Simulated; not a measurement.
# Zn2Mo: a trial structure relaxed, part 4 of 4

Where does Zn2Mo go from the start given, Cu2Sb type (P4/nmm, No. 129)?

DFT PBE, scalar-relativistic, plane waves, PAW. The steps go on from the part before.

### 5 Changing settings: xc lda, ecutwfc left out

input.yaml

```yaml
crystal:
  lattice:
    - [3.5684733374, 0.0, 0.0]
    - [0.0, 3.5684733374, 0.0]
    - [0.0, 0.0, 6.92440031]
  atoms:
    - { symbol: Zn, position: [0.0, 0.0, 0.0] }
    - { symbol: Zn, position: [0.5, 0.5, 0.0] }
    - { symbol: Zn, position: [0.0, 0.5, 0.2582519981] }
    - { symbol: Zn, position: [0.5, 0.0, 0.7417480019] }
    - { symbol: Mo, position: [0.0, 0.5, 0.6256107005] }
    - { symbol: Mo, position: [0.5, 0.0, 0.3743892995] }
kpoints:
  mp_grid: { grid: [10, 10, 6] }
hamiltonian:
  xc: lda
scf:
  occupations: { method: gaussian, width: 0.1 }
output:
  forces: true
  eigenvalues: true
  stress: true
relax:
  adjacent_minimum: "off"
  f_tol: 0.01
  max_steps: 80
  cell: { stress_tol: 0.05 }
```

The run is started by

```bash
dft run input.yaml --threads 1 --pin off --max-ram 2560MiB --backend cpu --events-out ev --progress --plain --runs-dir out
```

Standard output:

```text
Warning: RAYON_NUM_THREADS=1 ignored (pool sized by the plan → 1); use --threads N
Engine: dft, x86_64-unknown-linux-gnu
Pseudopotentials: kind: paw
Pseudopotential: Zn, paw, valence charge 12, recommended cutoff 420 eV (normal), Zn.paw
Pseudopotential: Mo, paw, valence charge 14, recommended cutoff 420 eV (normal), Mo.paw
Functional definition: SPW92
  exchange = slater_x
  correlation = pw_c
Crystal: 6 atoms, lattice volume = 88.175 Å³
Basis set: ecut = 420 eV, 1699 PW (Γ)
Bands: 46, of which v1, the nominal top of the filled ones, is band 38 counted from 1 (37 counted from 0)
Symmetry: 16 space group operations
Space group: P4/nmm (ITA 129), of the structure as read, at distance tolerance 4.5e-5 Å
k-points: 84 of 600
Non-local potential: Zn, projectors of the file, l = 0: 2, l = 1: 2, l = 2: 3, l = 3: 1
Non-local potential: Mo, projectors of the file, l = 0: 3, l = 1: 2, l = 2: 2, l = 3: 1
PAW form: soft (Blöchl's): semilocal exchange-correlation on the pseudo side does not see the compensation charge
PAW frozen core: Zn, regenerated for the run's functional, and the local potential with it (the file was generated under x = pbe(κ = 0.804, μ = 0.2195149727645171), c = pbe(β = 0.06672455060314922))
PAW frozen core: Mo, regenerated for the run's functional, and the local potential with it (the file was generated under x = pbe(κ = 0.804, μ = 0.2195149727645171), c = pbe(β = 0.06672455060314922))
PAW one-centre angular grid: Zn, 590 points (default); XC on 64 Gauss nodes
PAW one-centre angular grid: Mo, 590 points (default); XC on 64 Gauss nodes
Initial density: superposition of atomic densities (neutral atoms: chi_scale 0, normalization atom), corrected by the library's trained network
Initial wavefunctions: pseudopotential atomic-orbital guess
Functional: x = slater, c = lda
SCF iter   1: F=—  HF=-22669.484802 eV  |F-HF|=—  |Δ(HF+E_count)|=         —  Δρ=8.76e-3  dr2=1.10e-1  ethr=1.77e-3  ⟨swp⟩=5.8  Hψ=14409  notcnv=0  defer=1
preconditioner: auto → Kerker (q_TF=auto, 2.662 Å⁻¹)  [metal: Δε(μ)=0.029 eV  Ē_g=8.493 eV  σ=0.100 eV  W_gap=0.16  n_scr=36 (ndim 8)  ℏωp=30.6 eV  f_vac=0.000  D(μ)=1.36/eV (n_scr^D=2)]
SCF iter   2: F=—  HF=-22669.471912 eV  |F-HF|=—  |Δ(HF+E_count)|=   1.29e-2  Δρ=4.55e-3  dr2=3.72e-2  ethr=1.44e-4  ⟨swp⟩=1.0  Hψ=4536  notcnv=0  defer=2
SCF iter   3: F=—  HF=-22669.466950 eV  |F-HF|=—  |Δ(HF+E_count)|=   4.96e-3  Δρ=1.73e-3  dr2=1.31e-3  ethr=4.89e-5  ⟨swp⟩=2.0  Hψ=4361  notcnv=0  defer=2
SCF iter   4: F=—  HF=-22669.465980 eV  |F-HF|=—  |Δ(HF+E_count)|=   9.69e-4  Δρ=5.31e-4  dr2=3.80e-4  ethr=1.72e-6  ⟨swp⟩=2.0  Hψ=5958  notcnv=0  defer=2
SCF iter   5: F=—  HF=-22669.465884 eV  |F-HF|=—  |Δ(HF+E_count)|=   9.62e-5  Δρ=1.47e-4  dr2=5.59e-5  ethr=4.99e-7  ⟨swp⟩=2.0  Hψ=6131  notcnv=0  defer=2
SCF iter   6: F=—  HF=-22669.465878 eV  |F-HF|=—  |Δ(HF+E_count)|=   6.12e-6  Δρ=5.96e-5  dr2=3.01e-6  ethr=7.36e-8  ⟨swp⟩=2.5  Hψ=6036  notcnv=0  defer=2
SCF iter   7: F=—  HF=-22669.465878 eV  |F-HF|=—  |Δ(HF+E_count)|=   3.58e-7  Δρ=5.11e-5  dr2=1.02e-6  ethr=3.96e-9  ⟨swp⟩=2.0  Hψ=6206  notcnv=0  defer=2
SCF iter   8: F=—  HF=-22669.465877 eV  |F-HF|=—  |Δ(HF+E_count)|=   6.26e-7  Δρ=1.20e-5  dr2=1.44e-7  ethr=1.34e-9  ⟨swp⟩=2.0  Hψ=5593  notcnv=0  defer=2
SCF iter   9: F=-22669.465877 eV  HF=-22669.465877 eV  |F-HF|=1.05e-8  |Δ(HF+E_count)|=   9.90e-9  Δρ=2.68e-6  dr2=1.14e-8  ethr=1.32e-10  ⟨swp⟩=8.2  Hψ=15162  notcnv=0
SCF 1 converged in 9 iterations: F = -22669.465877 eV  dr2 = 1.14e-8
relax step   1: F+E_penalty+E_count = -22669.46587698 eV  Δ(F+E_penalty+E_count) = +0.000e0 eV  max|allowed force component| = 1.211e-1 eV/Å  Δτ_max = 0.0000 Å  P = -11.244 GPa  Ω = 88.175 Å³  (9 SCF iters, dr2 threshold 1.00e-7 eV, accepted)
Crystal: 6 atoms, lattice volume = 81.103 Å³
Basis set: ecut = 420 eV, 1571 PW (Γ)
Initial density: handed on by an earlier stage of this run
Initial wavefunctions: those handed on with the density
iter 1 solved again at ethr=6.62e-5 eV; its pass at ethr=3.10e-3 eV (dr2=5.03e-2 eV) is discarded
SCF iter   1: F=—  HF=-22669.693075 eV  |F-HF|=—  |Δ(HF+E_count)|=         —  Δρ=9.75e-3  dr2=5.26e-2  ethr=6.62e-5  ⟨swp⟩=1.1  Hψ=16624  notcnv=0
preconditioner: auto → Kerker (q_TF=auto, 2.699 Å⁻¹)  [metal: Δε(μ)=0.024 eV  Ē_g=8.861 eV  σ=0.100 eV  W_gap=0.13  n_scr=28 (ndim 8)  ℏωp=31.9 eV  f_vac=0.000  D(μ)=1.27/eV (n_scr^D=2)]
SCF iter   2: F=—  HF=-22669.680410 eV  |F-HF|=—  |Δ(HF+E_count)|=   1.27e-2  Δρ=3.82e-3  dr2=1.08e-2  ethr=6.62e-5  ⟨swp⟩=2.0  Hψ=5690  notcnv=0
SCF iter   3: F=—  HF=-22669.676464 eV  |F-HF|=—  |Δ(HF+E_count)|=   3.95e-3  Δρ=2.22e-3  dr2=3.02e-3  ethr=1.42e-5  ⟨swp⟩=2.1  Hψ=6270  notcnv=0
SCF iter   4: F=—  HF=-22669.675496 eV  |F-HF|=—  |Δ(HF+E_count)|=   9.69e-4  Δρ=6.16e-4  dr2=2.01e-4  ethr=3.97e-6  ⟨swp⟩=2.1  Hψ=5681  notcnv=0
SCF iter   5: F=—  HF=-22669.675576 eV  |F-HF|=—  |Δ(HF+E_count)|=   8.08e-5  Δρ=1.29e-4  dr2=1.06e-5  ethr=2.65e-7  ⟨swp⟩=2.0  Hψ=6276  notcnv=0
SCF iter   6: F=—  HF=-22669.675576 eV  |F-HF|=—  |Δ(HF+E_count)|=   1.41e-7  Δρ=8.44e-5  dr2=5.53e-6  ethr=1.40e-8  ⟨swp⟩=2.0  Hψ=6387  notcnv=0
SCF iter   7: F=—  HF=-22669.675574 eV  |F-HF|=—  |Δ(HF+E_count)|=   2.29e-6  Δρ=2.78e-5  dr2=1.16e-6  ethr=7.28e-9  ⟨swp⟩=2.0  Hψ=6196  notcnv=0
SCF iter   8: F=-22669.675574 eV  HF=-22669.675574 eV  |F-HF|=9.98e-8  |Δ(HF+E_count)|=   4.90e-8  Δρ=5.27e-6  dr2=1.05e-7  ethr=7.89e-10  ⟨swp⟩=5.1  Hψ=14437  notcnv=0
SCF 2 converged in 8 iterations: F = -22669.675574 eV  dr2 = 1.05e-7
relax step   2: F+E_penalty+E_count = -22669.67557403 eV  Δ(F+E_penalty+E_count) = -2.097e-1 eV  max|allowed force component| = 6.113e-1 eV/Å  Δτ_max = 0.0243 Å  P = +2.414 GPa  Ω = 81.103 Å³  energy of the carried Pulay correction = +2.726e-3 eV  (8 SCF iters, dr2 threshold 6.00e-7 eV, accepted)
Crystal: 6 atoms, lattice volume = 82.137 Å³
Basis set: ecut = 420 eV, 1579 PW (Γ)
iter 1 solved again at ethr=6.32e-6 eV; its pass at ethr=3.10e-3 eV (dr2=4.80e-3 eV) is discarded
SCF iter   1: F=—  HF=-22669.702824 eV  |F-HF|=—  |Δ(HF+E_count)|=         —  Δρ=2.09e-3  dr2=6.10e-3  ethr=6.32e-6  ⟨swp⟩=1.4  Hψ=16619  notcnv=0
preconditioner: auto → Kerker (q_TF=auto, 2.693 Å⁻¹)  [metal: Δε(μ)=0.019 eV  Ē_g=8.867 eV  σ=0.100 eV  W_gap=0.11  n_scr=28 (ndim 8)  ℏωp=31.7 eV  f_vac=0.000  D(μ)=1.41/eV (n_scr^D=2)]
SCF iter   2: F=—  HF=-22669.702184 eV  |F-HF|=—  |Δ(HF+E_count)|=   6.41e-4  Δρ=1.07e-3  dr2=2.24e-3  ethr=6.32e-6  ⟨swp⟩=1.0  Hψ=3864  notcnv=0
SCF iter   3: F=—  HF=-22669.701915 eV  |F-HF|=—  |Δ(HF+E_count)|=   2.68e-4  Δρ=6.59e-4  dr2=6.51e-4  ethr=2.94e-6  ⟨swp⟩=2.0  Hψ=5529  notcnv=0
SCF iter   4: F=—  HF=-22669.701752 eV  |F-HF|=—  |Δ(HF+E_count)|=   1.63e-4  Δρ=2.00e-4  dr2=7.17e-5  ethr=8.56e-7  ⟨swp⟩=2.0  Hψ=6143  notcnv=0
SCF iter   5: F=—  HF=-22669.701739 eV  |F-HF|=—  |Δ(HF+E_count)|=   1.25e-5  Δρ=4.55e-5  dr2=3.21e-6  ethr=9.44e-8  ⟨swp⟩=2.9  Hψ=6761  notcnv=0
SCF iter   6: F=-22669.701739 eV  HF=-22669.701739 eV  |F-HF|=6.19e-7  |Δ(HF+E_count)|=   1.40e-7  Δρ=2.22e-5  dr2=4.03e-7  ethr=7.89e-10  ⟨swp⟩=6.7  Hψ=17540  notcnv=0
SCF 3 converged in 6 iterations: F = -22669.701739 eV  dr2 = 4.03e-7
relax step   3: F+E_penalty+E_count = -22669.70173859 eV  Δ(F+E_penalty+E_count) = -2.616e-2 eV  max|allowed force component| = 1.432e-1 eV/Å  Δτ_max = 0.0249 Å  P = -0.481 GPa  Ω = 82.137 Å³  energy of the carried Pulay correction = +2.313e-3 eV  (6 SCF iters, dr2 threshold 6.00e-7 eV, accepted)
[... 10 lines left out ...]
relax step   4: F+E_penalty+E_count = -22669.70479791 eV  Δ(F+E_penalty+E_count) = -3.059e-3 eV  max|allowed force component| = 4.198e-2 eV/Å  Δτ_max = 0.0119 Å  P = -0.193 GPa  Ω = 81.979 Å³  energy of the carried Pulay correction = +2.376e-3 eV  (6 SCF iters, dr2 threshold 6.00e-7 eV, accepted)
[... 11 lines left out ...]
relax step   5: F+E_penalty+E_count = -22669.70512947 eV  Δ(F+E_penalty+E_count) = -3.316e-4 eV  max|allowed force component| = 1.964e-2 eV/Å  Δτ_max = 0.0029 Å  P = +0.075 GPa  Ω = 81.842 Å³  energy of the carried Pulay correction = +2.431e-3 eV  (6 SCF iters, dr2 threshold 3.27e-7 eV, accepted)
[... 11 lines left out ...]
relax step   6: F+E_penalty+E_count = -22669.70514646 eV  Δ(F+E_penalty+E_count) = -1.699e-5 eV  max|allowed force component| = 2.839e-3 eV/Å  Δτ_max = 0.0026 Å  P = -0.016 GPa  Ω = 81.893 Å³  energy of the carried Pulay correction = +2.410e-3 eV  (6 SCF iters, dr2 threshold 3.01e-8 eV, accepted)
Initial wavefunctions: pseudopotential atomic-orbital guess (no wavefunctions were taken with the density)
iter 1 solved again at ethr=2.59e-7 eV; its pass at ethr=3.10e-3 eV (dr2=1.97e-4 eV) is discarded
SCF iter   1: F=—  HF=-22669.702797 eV  |F-HF|=—  |Δ(HF+E_count)|=         —  Δρ=8.55e-5  dr2=1.47e-6  ethr=2.59e-7  ⟨swp⟩=3.0  Hψ=23533  notcnv=0
preconditioner: auto → Kerker (q_TF=auto, 2.695 Å⁻¹)  [metal: Δε(μ)=0.019 eV  Ē_g=8.863 eV  σ=0.100 eV  W_gap=0.11  n_scr=28 (ndim 8)  ℏωp=31.8 eV  f_vac=0.000  D(μ)=1.36/eV (n_scr^D=2)]
SCF iter   2: F=—  HF=-22669.702798 eV  |F-HF|=—  |Δ(HF+E_count)|=   9.52e-7  Δρ=9.51e-5  dr2=3.89e-6  ethr=1.93e-9  ⟨swp⟩=2.0  Hψ=6736  notcnv=0
SCF iter   3: F=—  HF=-22669.702798 eV  |F-HF|=—  |Δ(HF+E_count)|=   2.32e-7  Δρ=2.88e-5  dr2=4.40e-7  ethr=1.93e-9  ⟨swp⟩=2.0  Hψ=5653  notcnv=0
SCF iter   4: F=—  HF=-22669.702798 eV  |F-HF|=—  |Δ(HF+E_count)|=   3.10e-7  Δρ=3.99e-6  dr2=2.76e-8  ethr=5.79e-10  ⟨swp⟩=2.0  Hψ=5600  notcnv=0
SCF iter   5: F=—  HF=-22669.702798 eV  |F-HF|=—  |Δ(HF+E_count)|=   2.34e-8  Δρ=1.61e-6  dr2=3.56e-9  ethr=3.64e-11  ⟨swp⟩=2.0  Hψ=6250  notcnv=0
SCF iter   6: F=—  HF=-22669.702798 eV  |F-HF|=—  |Δ(HF+E_count)|=  5.20e-10  Δρ=1.25e-6  dr2=9.54e-10  ethr=4.69e-12  ⟨swp⟩=2.0  Hψ=6332  notcnv=0
SCF iter   7: F=—  HF=-22669.702798 eV  |F-HF|=—  |Δ(HF+E_count)|=  4.37e-10  Δρ=2.55e-7  dr2=1.29e-10  ethr=1.25e-12  ⟨swp⟩=2.0  Hψ=5915  notcnv=0
SCF iter   8: F=-22669.702798 eV  HF=-22669.702798 eV  |F-HF|=3.64e-12  |Δ(HF+E_count)|=  1.09e-11  Δρ=7.09e-8  dr2=2.70e-12  ethr=1.00e-12  ⟨swp⟩=4.1  Hψ=13312  notcnv=0
SCF 7 converged in 8 iterations: F = -22669.702798 eV  dr2 = 2.70e-12
relax step   7: F+E_penalty+E_count = -22669.70279775 eV  Δ(F+E_penalty+E_count) = +2.349e-3 eV  max|allowed force component| = 2.633e-3 eV/Å  Δτ_max = 0.0000 Å  P = -0.020 GPa  Ω = 81.893 Å³  stress off target by 2.60e-2 GPa  SCF on the basis re-selected at this cell (its energy is not comparable with the rows above)  (8 SCF iters)
basis re-selected at this cell: Δ(F+E_penalty+E_count) = +2.349e-3 eV, ΔP = -0.004 GPa vs the last step (what re-selecting the basis moved, of the pressure what is left beyond the Pulay correction that the steps carried, after the strain that the cell walked since its last selection, with what the two solves' SCF thresholds leave and, on support functions, any second-order correction that the steps lacked; it is no measure of the basis error at this ecutwfc). The dense FFT grid was sized anew with the basis: this SCF ran on 24×24×45 points, the steps before it on 24×24×48, so part of this shift can come from that change (see relax.cell in the input reference). This SCF's stress stands 2.60e-2 GPa from its target on what of the cell is left free (relax.cell.stress_tol is 5.00e-2 GPa) and its largest allowed force component is 2.63e-3 eV/Å (relax.f_tol is 1.00e-2 eV/Å): within both
SCF converged after 8 iterations
Free energy (F): -22669.702798 eV
Harris-Foulkes:  -22669.702798 eV  (|F-HF|=3.64e-12)
Internal energy: -22669.695978 eV  (E = F + TS)
E sigma→0 (E₀):  -22669.699388 eV
Entropy (-TS):   -0.006820 eV (-1.137 meV/atom)
Fermi energy:    16.063744 eV
--- Per-component energies (eV) ---
  E_band       = 174.708134
  E_kinetic    = 1414.588556
  E_local      = -7396.424662  (includes V_loc(G=0)·N_el)
  E_nonlocal   = 2740.862016
  E_hartree    = 2972.323858
  E_xc         = -916.213714
  E_vxc        = -682.582308  (∫ρ·V_xc dr)
  E_paw        = -13179.997523  (= ΣΔE_a)
  E_vpaw       = -1846.381934  (= ΣTr[D̂ρ^β])
  E_aug_tail   = -0.001283  (compensation charges beyond the density's cutoff)
  E_ewald      = -8312.007424
  E_core_change = 7.174198  (= ΣΔE_core)
  E_smearing   = -0.006820  (= −TS)
  E_closure    = -0.000000  (closes the sum)
  Σ components = -22669.702798   (vs F -22669.702798, Δ=0.00e0)
--- Forces (eV/Å), atoms counted from 1 ---
  atom   1  Zn     0.00000000     0.00000000     0.00000000
  atom   2  Zn    -0.00000000     0.00000000    -0.00000000
  atom   3  Zn     0.00000000     0.00000000     0.00177299
  atom   4  Zn    -0.00000000     0.00000000    -0.00177299
  atom   5  Mo     0.00000000     0.00000000     0.00263286
  atom   6  Mo    -0.00000000     0.00000000    -0.00263286
  max |Σ_I F_I| component: 2.78e-17 eV/Å
--- Stress (GPa, compression-positive) ---
       -0.016657      -0.000000       0.000000
       -0.000000      -0.016657       0.000000
        0.000000       0.000000      -0.025979
  P = ⅓ Tr σ = -0.0198 GPa (-0.198 kbar)
--- Band table (eV; the first three rows and the last of 84) ---
  k-point 0: bands = ["-44.9103", "-44.8379", "-19.0938", "-19.0779", "-19.0779", "-18.8983", "-18.8675", "-18.8675", "5.1338", "6.8410", "7.0786", "7.2580", "7.3974", "7.3974", "7.5927", "8.0694", "8.0694", "8.1301", "8.2166", "8.3532", "8.3917", "8.6056", "8.7819", "8.7852", "8.7852", "8.8869", "8.8869", "8.9656", "9.1389", "9.4255", "10.6668", "13.0039", "13.4347", "14.9425", "14.9425", "15.5719", "15.8306", "16.2051", "16.2051", "17.0246", "17.5093", "17.5093", "17.6251", "21.3442", "21.6148", "21.9850"]
  k-point 1: bands = ["-44.9103", "-44.8379", "-19.0936", "-19.0779", "-19.0779", "-18.8985", "-18.8675", "-18.8675", "5.1897", "6.8475", "7.0794", "7.2726", "7.3897", "7.3897", "7.6099", "8.0733", "8.0733", "8.1056", "8.1424", "8.3331", "8.4110", "8.5995", "8.7801", "8.7936", "8.7936", "8.8900", "8.8900", "8.9733", "9.1162", "9.1389", "10.9455", "13.1588", "13.4299", "14.9612", "14.9612", "15.5765", "15.8305", "15.9135", "15.9135", "17.0426", "17.6254", "17.9693", "17.9693", "20.8454", "21.4242", "22.5940"]
  k-point 2: bands = ["-44.9103", "-44.8379", "-19.0934", "-19.0779", "-19.0779", "-18.8989", "-18.8675", "-18.8675", "5.3148", "6.8586", "7.0809", "7.3216", "7.3747", "7.3747", "7.6500", "7.9032", "8.0515", "8.0803", "8.0803", "8.3094", "8.4331", "8.5901", "8.7718", "8.7771", "8.8119", "8.8119", "8.8948", "8.8948", "8.9877", "9.1389", "11.2555", "13.4205", "13.5223", "15.0313", "15.0313", "15.4974", "15.4974", "15.5856", "15.8301", "17.1123", "17.6262", "18.8571", "18.8571", "19.9749", "21.5231", "21.5231"]
  k-point 83: bands = ["-44.8638", "-44.8638", "-19.1996", "-19.1996", "-18.9795", "-18.9795", "-18.9086", "-18.9086", "7.1212", "7.1212", "7.1813", "7.1813", "7.9507", "7.9507", "7.9659", "7.9659", "8.2462", "8.2462", "8.2989", "8.2989", "8.5191", "8.5191", "8.5989", "8.5989", "8.8078", "8.8078", "8.9705", "8.9705", "10.8151", "10.8151", "12.3490", "12.3490", "12.4835", "12.4835", "13.5073", "13.5073", "14.8139", "14.8139", "17.2666", "17.2666", "17.4009", "17.4009", "18.1231", "18.1231", "20.9585", "20.9585"]
--- Relaxed structure (6 steps of the walk, 6 accepted, 1 SCFs on fresh bases) ---
  F+E_penalty+E_count = -22669.70279775 eV   max|allowed force component| = 2.633e-3 eV/Å   (the final SCF, on the basis selected at the relaxed cell)
  cell:  # Å, volume = 81.8931 Å³
    - [3.489382079899397, 9.650591497828694e-34, 0.0]
    - [9.650591497828694e-34, 3.489382079899397, 0.0]
    - [0.0, 0.0, 6.725901673633348]
  atoms:
    - { symbol: Zn, position: [1.967681673650326e-34, 3.9353633473006514e-36, -8.35077599173257e-20] }
    - { symbol: Zn, position: [0.5, 0.5, -8.35077599173257e-20] }
    - { symbol: Zn, position: [-1.1356334230781886e-34, 0.5, 0.2559734518833679] }
    - { symbol: Zn, position: [0.5, -2.810973819500499e-36, 0.7440265481166322] }
    - { symbol: Mo, position: [-1.0681700514101774e-34, 0.5, 0.6271681160399738] }
    - { symbol: Mo, position: [0.5, -1.6303648153102732e-35, 0.37283188396002637] }
```

Run time: 2.2 min. Hardware: 1 thread of Intel Xeon Platinum 8375C at 2.90GHz (Ice Lake), shared host; peak memory 0.58 GiB.

```
    run     ending   energy change  pressure (GPa)  gap (eV)  force (eV/Å)  cycles     time
 step 4  converged               -             0.0      0.00          0.01       -     90 s
variant  converged  not comparable             0.0      0.00          0.00       -  2.2 min
```

After a change of functional the difference of the totals has no physical meaning; the final volume goes from 88.18 to 81.89 Å³. Cost: 2.2 min against 90 s.

### 6 Results

The summary covers parts 1 to 4. Changes of volume or cell count from the first structure of part 1.

Formation energies count from the elements, computed with the same settings in runs not shown here.

```
                          quantity                                                                      value
                              cell  a = 3.568 Å, b = 3.568 Å, c = 6.926 Å, α = 90.00°, β = 90.00°, γ = 90.00°
                       space group                                                           P4/nmm (No. 129)
                            volume                                                              14.70 Å³/atom
                   gap on the mesh                                                               none (metal)
formation energy from the elements                                                             +0.228 eV/atom
```

What this shows: The space group stayed P4/nmm, and from the first guess the volume went from 13.22 to 14.70 Å³/atom. The formation energy of +0.23 eV/atom is positive, so the elements lie lower than this structure; another structure of the compound can lie lower.
